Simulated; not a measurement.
# SrCdCl4: a trial structure relaxed, part 2 of 2

Aim: relax a trial structure of SrCdCl4 and see where it ends.

DFT PBE, scalar-relativistic, plane waves, PAW. Earlier steps stand in the parts before.

## Step 4: Relaxation on the finer mesh

The end of the coarse run is made exact in the group found at a tolerance of 0.06 Å and reduced to its primitive cell.

The input, input.yaml:

```yaml
crystal:
  lattice:
    - [4.8048500648, 0.0, 0.0]
    - [0.0, 4.8048500648, 0.0]
    - [0.0, 0.0, 6.8655976791]
  atoms:
    - { symbol: Sr, position: [0.0, 0.0, 0.0] }
    - { symbol: Cd, position: [0.5, 0.5, 0.5] }
    - { symbol: Cl, position: [0.5, 0.0, 0.2627823124] }
    - { symbol: Cl, position: [0.0, 0.5, 0.7372176876] }
    - { symbol: Cl, position: [0.5, 0.0, 0.7372176876] }
    - { symbol: Cl, position: [0.0, 0.5, 0.2627823124] }
basis:
  ecutwfc: 420
kpoints:
  mp_grid: { grid: [6, 6, 4] }
hamiltonian:
  xc: pbe
scf:
  occupations: { method: gaussian, width: 0.02 }
output:
  forces: true
  stress: true
  eigenvalues: true
  write_density: true
  write_potential: true
  elf: true
  volumetric_format: npy
relax:
  adjacent_minimum: "off"
  f_tol: 0.01
  max_steps: 80
  cell: { stress_tol: 0.05 }
```

Started as:

```bash
dft run input.yaml --threads 1 --pin off --max-ram 2048MiB --backend cpu --events-out ev --progress --plain --runs-dir out
```

Standard output:

```text
Warning: RAYON_NUM_THREADS=1 ignored (pool sized by the plan → 1); use --threads N
Engine: dft, aarch64-unknown-linux-gnu
Pseudopotentials: kind: paw
Pseudopotential: Sr, paw, valence charge 10, recommended cutoff 420 eV (normal), Sr.paw
Pseudopotential: Cd, paw, valence charge 20, recommended cutoff 420 eV (normal), Cd.paw
Pseudopotential: Cl, paw, valence charge 7, recommended cutoff 420 eV (normal), Cl.paw
Functional definition: PBE
  parameter kappa = 0.804
  parameter beta = 0.06672455060314922
  exchange = pbe_x(kappa = kappa, mu = beta*pi^2/3)
  correlation = pbe_c(beta = beta)
Crystal: 6 atoms, lattice volume = 158.503 Å³
Basis set: ecut = 420 eV, 3051 PW (Γ), exchange–correlation on 72×72×96 points (8 copies of the dense FFT grid, shifted against one another)
Bands: 35, of which v1, the nominal top of the filled ones, is band 29 counted from 1 (28 counted from 0)
Symmetry: 16 space group operations
Space group: P4/mmm (ITA 123), of the structure as read, at distance tolerance 5.4e-5 Å
k-points: 30 of 144
Non-local potential: Sr, projectors of the file, l = 0: 3, l = 1: 2, l = 2: 2
Non-local potential: Cd, projectors of the file, l = 0: 3, l = 1: 2, l = 2: 2, l = 3: 1
Non-local potential: Cl, projectors of the file, l = 0: 2, l = 1: 2, l = 2: 2
PAW form: soft (Blöchl's): semilocal exchange-correlation on the pseudo side does not see the compensation charge
PAW one-centre angular grid: Sr, 110 points (default); XC on 64 Gauss nodes
PAW one-centre angular grid: Cd, 590 points (default); XC on 64 Gauss nodes
PAW one-centre angular grid: Cl, 110 points (default); XC on 64 Gauss nodes
Initial density: superposition of atomic densities (neutral atoms: chi_scale 0, normalization atom), corrected by the library's trained network
Initial wavefunctions: pseudopotential atomic-orbital guess
Functional: x = pbe(κ = 0.804, μ = 0.2195149727645171), c = pbe(β = 0.06672455060314922)
SCF iter   1: F=—  HF=-16126.661959 eV  |F-HF|=—  |Δ(HF+E_count)|=         —  Δρ=9.27e-4  dr2=6.32e-3  ethr=1.77e-3  ⟨swp⟩=9.3  Hψ=5235  notcnv=0
preconditioner: auto → Resta (q_TF=auto, 2.307 Å⁻¹)  ε∞=3.7  [insulator: Δε(μ)=1.909 eV  Ē_g=12.504 eV  σ=0.020 eV  W_gap=1.00  n_scr=36 (ndim 8)  ℏωp=20.4 eV  f_vac=0.103  D(μ)=0.00/eV (n_scr^D=0)  ε∞_Penn≈3.7]
SCF iter   2: F=—  HF=-16126.667883 eV  |F-HF|=—  |Δ(HF+E_count)|=   5.92e-3  Δρ=4.05e-4  dr2=3.99e-4  ethr=1.09e-5  ⟨swp⟩=3.2  Hψ=2596  notcnv=0  defer=45
SCF iter   3: F=—  HF=-16126.667917 eV  |F-HF|=—  |Δ(HF+E_count)|=   3.46e-5  Δρ=1.94e-4  dr2=7.42e-5  ethr=6.88e-7  ⟨swp⟩=2.0  Hψ=1561  notcnv=0  defer=45
SCF iter   4: F=—  HF=-16126.667955 eV  |F-HF|=—  |Δ(HF+E_count)|=   3.75e-5  Δρ=4.37e-5  dr2=3.57e-6  ethr=1.28e-7  ⟨swp⟩=2.0  Hψ=1681  notcnv=0  defer=45
SCF iter   5: F=—  HF=-16126.667962 eV  |F-HF|=—  |Δ(HF+E_count)|=   7.08e-6  Δρ=8.54e-6  dr2=1.26e-7  ethr=6.16e-9  ⟨swp⟩=2.0  Hψ=1580  notcnv=0  defer=45
SCF iter   6: F=-16126.667962 eV  HF=-16126.667962 eV  |F-HF|=3.51e-9  |Δ(HF+E_count)|=   2.16e-7  Δρ=1.69e-6  dr2=5.64e-9  ethr=1.72e-10  ⟨swp⟩=15.4  Hψ=8353  notcnv=0
SCF 1 converged in 6 iterations: F = -16126.667962 eV  dr2 = 5.64e-9
relax step   1: F+E_penalty+E_count = -16126.66796226 eV  Δ(F+E_penalty+E_count) = +0.000e0 eV  max|allowed force component| = 1.957e-4 eV/Å  Δτ_max = 0.0000 Å  P = +0.002 GPa  Ω = 158.503 Å³  (6 SCF iters, dr2 threshold 1.00e-7 eV, accepted)
Initial density: handed on by an earlier stage of this run
Initial wavefunctions: pseudopotential atomic-orbital guess (no wavefunctions were taken with the density)
iter 1 solved again at ethr=1.79e-6 eV; its pass at ethr=3.10e-3 eV (dr2=1.04e-3 eV) is discarded
SCF iter   1: F=—  HF=-16126.667980 eV  |F-HF|=—  |Δ(HF+E_count)|=         —  Δρ=2.73e-6  dr2=1.34e-8  ethr=1.79e-6  ⟨swp⟩=3.2  Hψ=8092  notcnv=0
eigensolver tolerance schedule: the retry pair's looser diagonalisation over-reported the residual by 77157.69 of it (diagonalisation noise at an unbounded share of the residual, at the tolerance the schedule requests for it); recorded, not acted on — ethr = c·dr2/N_el stays at c = 1.0e-1
preconditioner: auto → Resta (q_TF=auto, 2.307 Å⁻¹)  ε∞=3.7  [insulator: Δε(μ)=1.942 eV  Ē_g=12.492 eV  σ=0.020 eV  W_gap=1.00  n_scr=36 (ndim 8)  ℏωp=20.4 eV  f_vac=0.104  D(μ)=0.00/eV (n_scr^D=0)  ε∞_Penn≈3.7]
SCF iter   2: F=—  HF=-16126.667962 eV  |F-HF|=—  |Δ(HF+E_count)|=   1.79e-5  Δρ=1.71e-6  dr2=2.97e-9  ethr=2.31e-11  ⟨swp⟩=4.4  Hψ=3465  notcnv=0
SCF iter   3: F=—  HF=-16126.667962 eV  |F-HF|=—  |Δ(HF+E_count)|=   1.36e-9  Δρ=9.80e-7  dr2=1.04e-9  ethr=5.12e-12  ⟨swp⟩=2.1  Hψ=1292  notcnv=0
SCF iter   4: F=—  HF=-16126.667962 eV  |F-HF|=—  |Δ(HF+E_count)|=   1.34e-9  Δρ=2.63e-7  dr2=8.07e-11  ethr=1.79e-12  ⟨swp⟩=2.0  Hψ=1789  notcnv=0
SCF iter   5: F=-16126.667962 eV  HF=-16126.667962 eV  |F-HF|=9.09e-12  |Δ(HF+E_count)|=  2.55e-11  Δρ=1.75e-7  dr2=2.80e-11  ethr=1.00e-12  ⟨swp⟩=6.9  Hψ=5091  notcnv=0
SCF 2 converged in 5 iterations: F = -16126.667962 eV  dr2 = 2.80e-11
relax step   2: F+E_penalty+E_count = -16126.66796226 eV  Δ(F+E_penalty+E_count) = -2.130e-9 eV  max|allowed force component| = 1.948e-4 eV/Å  Δτ_max = 0.0000 Å  P = +0.002 GPa  Ω = 158.503 Å³  stress off target by 6.55e-3 GPa  SCF on the basis re-selected at this cell (its energy is not comparable with the rows above)  (5 SCF iters)
basis re-selected at this cell: Δ(F+E_penalty+E_count) = -2.130e-9 eV, ΔP = -0.000 GPa vs the last step (what re-selecting the basis moved, of the pressure what is left beyond the Pulay correction that the steps carried, after the strain that the cell walked since its last selection, with what the two solves' SCF thresholds leave and, on support functions, any second-order correction that the steps lacked; it is no measure of the basis error at this ecutwfc). This SCF's stress stands 6.55e-3 GPa from its target on what of the cell is left free (relax.cell.stress_tol is 5.00e-2 GPa) and its largest allowed force component is 1.95e-4 eV/Å (relax.f_tol is 1.00e-2 eV/Å): within both
SCF converged after 5 iterations
Free energy (F): -16126.667962 eV
Harris-Foulkes:  -16126.667962 eV  (|F-HF|=9.09e-12)
Internal energy: -16126.667962 eV  (E = F + TS)
E sigma→0 (E₀):  -16126.667962 eV
Fermi energy:    4.854379 eV
--- Per-component energies (eV) ---
  E_band       = -714.830372
  E_kinetic    = 1393.830053
  E_local      = -6054.527250  (includes V_loc(G=0)·N_el)
  E_nonlocal   = 351.765586
  E_hartree    = 2518.656819
  E_xc         = -778.058441
  E_vxc        = -870.958755  (∫ρ·V_xc dr)
  E_paw        = -9417.503896  (= ΣΔE_a)
  E_vpaw       = -572.254006  (= ΣTr[D̂ρ^β])
  E_aug_tail   = 0.000373  (compensation charges beyond the density's cutoff)
  E_ewald      = -4140.831207
  E_smearing   = -0.000000  (= −TS)
  E_closure    = -0.000000  (closes the sum)
  Σ components = -16126.667962   (vs F -16126.667962, Δ=0.00e0)
--- Forces (eV/Å), atoms counted from 1 ---
  atom   1  Sr    -0.00000000     0.00000000     0.00000000
  atom   2  Cd     0.00000000     0.00000000     0.00000000
  atom   3  Cl     0.00000000     0.00000000    -0.00019483
  atom   4  Cl     0.00000000     0.00000000     0.00019483
  atom   5  Cl     0.00000000     0.00000000     0.00019483
  atom   6  Cl     0.00000000     0.00000000    -0.00019483
  max |Σ_I F_I| component: 1.58e-30 eV/Å
--- Stress (GPa, compression-positive) ---
        0.006551       0.000000       0.000000
        0.000000       0.006551       0.000000
        0.000000       0.000000      -0.006303
  P = ⅓ Tr σ = 0.0023 GPa (0.023 kbar)
--- Band table (eV; the first three rows and the last of 30) ---
  k-point 0: bands = ["-97.0765", "-58.1634", "-58.1514", "-58.1514", "-29.0323", "-11.2693", "-11.0636", "-11.0636", "-9.8307", "-9.1060", "-9.0981", "-8.7258", "-3.1014", "-3.1014", "-2.9900", "-2.9694", "-2.9252", "0.4092", "1.3778", "1.3778", "1.8862", "1.8862", "1.9178", "3.3159", "3.3675", "3.3675", "3.6656", "3.6656", "3.8239", "5.8256", "9.5177", "9.8849", "10.5116", "10.7280", "10.9435"]
  k-point 1: bands = ["-97.0765", "-58.1634", "-58.1514", "-58.1514", "-29.0323", "-11.2843", "-11.0636", "-11.0636", "-9.7260", "-9.2008", "-9.0629", "-8.7764", "-3.1013", "-3.1013", "-2.9870", "-2.9580", "-2.9252", "0.6878", "1.3086", "1.3086", "1.9915", "1.9915", "2.1428", "2.7444", "3.3242", "3.3242", "3.4714", "3.6709", "3.6709", "6.1442", "9.3515", "9.8060", "10.5293", "10.8657", "10.8657"]
  k-point 2: bands = ["-97.0765", "-58.1634", "-58.1514", "-58.1514", "-29.0323", "-11.2985", "-11.0635", "-11.0635", "-9.5347", "-9.3908", "-8.9938", "-8.8529", "-3.1011", "-3.1011", "-2.9841", "-2.9467", "-2.9252", "1.1798", "1.2547", "1.2547", "2.0246", "2.0861", "2.0861", "2.7244", "2.7703", "3.2728", "3.2728", "3.6798", "3.6798", "6.4107", "9.0534", "10.0639", "10.5477", "10.7912", "10.7912"]
  k-point 29: bands = ["-97.0765", "-58.1634", "-58.1514", "-58.1514", "-29.0293", "-11.2771", "-11.2771", "-11.0583", "-9.3232", "-9.3232", "-8.9353", "-8.9353", "-3.0201", "-2.9765", "-2.9490", "-2.9050", "-2.9050", "-0.0510", "0.8269", "1.2102", "1.5180", "1.9071", "1.9071", "2.8813", "2.8813", "3.6195", "3.7360", "3.7768", "3.8815", "7.3820", "9.5859", "10.7866", "10.7866", "11.0231", "11.9572"]
--- Relaxed structure (1 steps of the walk, 1 accepted, 1 SCFs on fresh bases) ---
  F+E_penalty+E_count = -16126.66796226 eV   max|allowed force component| = 1.948e-4 eV/Å   (the final SCF, on the basis selected at the relaxed cell)
  cell:  # Å, volume = 158.5032 Å³
    - [4.8048500648, 0.0, 0.0]
    - [0.0, 4.8048500648, 0.0]
    - [0.0, 0.0, 6.8655976791]
  atoms:
    - { symbol: Sr, position: [0.0, 0.0, 0.0] }
    - { symbol: Cd, position: [0.49999999999999994, 0.49999999999999994, 0.49999999999999994] }
    - { symbol: Cl, position: [0.49999999999999994, 0.0, 0.2627823124] }
    - { symbol: Cl, position: [0.0, 0.49999999999999994, 0.7372176875999998] }
    - { symbol: Cl, position: [0.49999999999999994, 0.0, 0.7372176875999998] }
    - { symbol: Cl, position: [0.0, 0.49999999999999994, 0.2627823124] }
```

Wall time 20 s (1 thread of Arm Neoverse V2, shared host); peak memory 0.46 GiB.

Step by step:

| step | E - E(step 1) (eV/cell) | largest force component (eV/Å) | pressure (GPa) | volume (Å³) |
| --- | --- | --- | --- | --- |
| 1 | 0.0000 | 0.0002 | 0.00 | 158.50 |
| 2 | 0.0000 | 0.0002 | 0.00 | 158.50 |

Step 1 is the start. Step 2 repeats the geometry before it on a plane-wave basis chosen anew for that cell, so its energy need not be comparable with the rows above.

|  | before | after | change |
| --- | --- | --- | --- |
| a (Å) | 4.805 | 4.805 | 0.0 % |
| b (Å) | 4.805 | 4.805 | 0.0 % |
| c (Å) | 6.866 | 6.866 | 0.0 % |
| volume (Å³/atom) | 26.42 | 26.42 | 0.0 % |
| shortest distance (Å) | 2.902 | 2.902 | 0.0 % |
| space group (0.01 Å) | P4/mmm | P4/mmm | same |

The run keeps the 16 symmetry operations of the start, so it could not have lowered the symmetry.

Density in a lattice plane of the grid's cell (edges 4.80 and 6.87 Å, at 0.000 of the third edge), which holds Sr and Cl.

Values in e/Å³, 12 rows by 8 columns:
```
2.45 1.21 0.16 0.16 0.24 0.16 0.16 1.21
0.28 0.15 0.19 0.85 1.54 0.85 0.19 0.15
0.02 0.04 0.28 1.64 0.15 1.64 0.28 0.04
0.01 0.02 0.18 1.14 1.65 1.14 0.18 0.02
0.00 0.01 0.06 0.24 0.45 0.24 0.06 0.01
0.00 0.01 0.02 0.06 0.10 0.06 0.02 0.01
0.00 0.01 0.06 0.24 0.45 0.24 0.06 0.01
0.01 0.02 0.18 1.14 1.65 1.14 0.18 0.02
0.02 0.04 0.28 1.64 0.15 1.64 0.28 0.04
0.28 0.15 0.19 0.85 1.54 0.85 0.19 0.15
2.45 1.21 0.16 0.16 0.24 0.16 0.16 1.21
1.04 2.36 0.22 0.05 0.06 0.05 0.22 2.36
```
Columns run along the first of these edges and rows up along the second, over one cell in 8 and 12 even steps from the bottom left corner. Atoms in the plane (fractional): Sr at (0.00, 0.00), Cl at (0.50, 0.26), Cl at (0.50, 0.74).

ELF in the same plane.

Ten even steps from '0' (0.00) to '9' (0.88):
```
4798201333102897
9984137888731489
7631289999982136
1001699989996100
0003899636998300
0004899757998400
0003799999997300
0001478999874100
0000123444321000
0000000000000000
0000123444321000
0001478999874100
0003799999997300
0004899757998400
0003899636998300
1001699989996100
7631289999982136
9984137888731489
4798201333102897
0399300000003993
```
Columns run along the first of these edges and rows up along the second, over one cell in 16 and 20 even steps from the bottom left corner. Atoms in the plane (fractional): Sr at (0.00, 0.00), Cl at (0.50, 0.26), Cl at (0.50, 0.74).

Both are smooth fields of the valence electrons: close to the nuclei they are not physical.

Maxima of ELF outside the ion cores: 0.89 in the shell around Cl, 0.8 Å from Cl.

## Step 5: Results

What follows sums up all 2 parts. Changes of volume or cell count from the first structure of part 1.

```
                                                              quantity                                                                      value
                                symmetry at the end (tolerance 0.02 Å)                                               space group P4/mmm (No. 123)
                                                     conventional cell  a = 4.805 Å, b = 4.805 Å, c = 6.866 Å, α = 90.00°, β = 90.00°, γ = 90.00°
                                                                volume                                                              26.42 Å³/atom
energy over the elements (uncorrected; H, N, O, F and Cl as molecules)                                                              -1.70 eV/atom
                                                       gap on the mesh                                                                    1.94 eV
```

The space group P4/mmm (No. 123) is kept, and the volume per atom grows by 7.6 % from the first guess. It lies below the elements, which doesn't yet make it stable: competing phases were not computed in this session. No finished test with a distortion of lower symmetry is shown, so the end may be a saddle point.
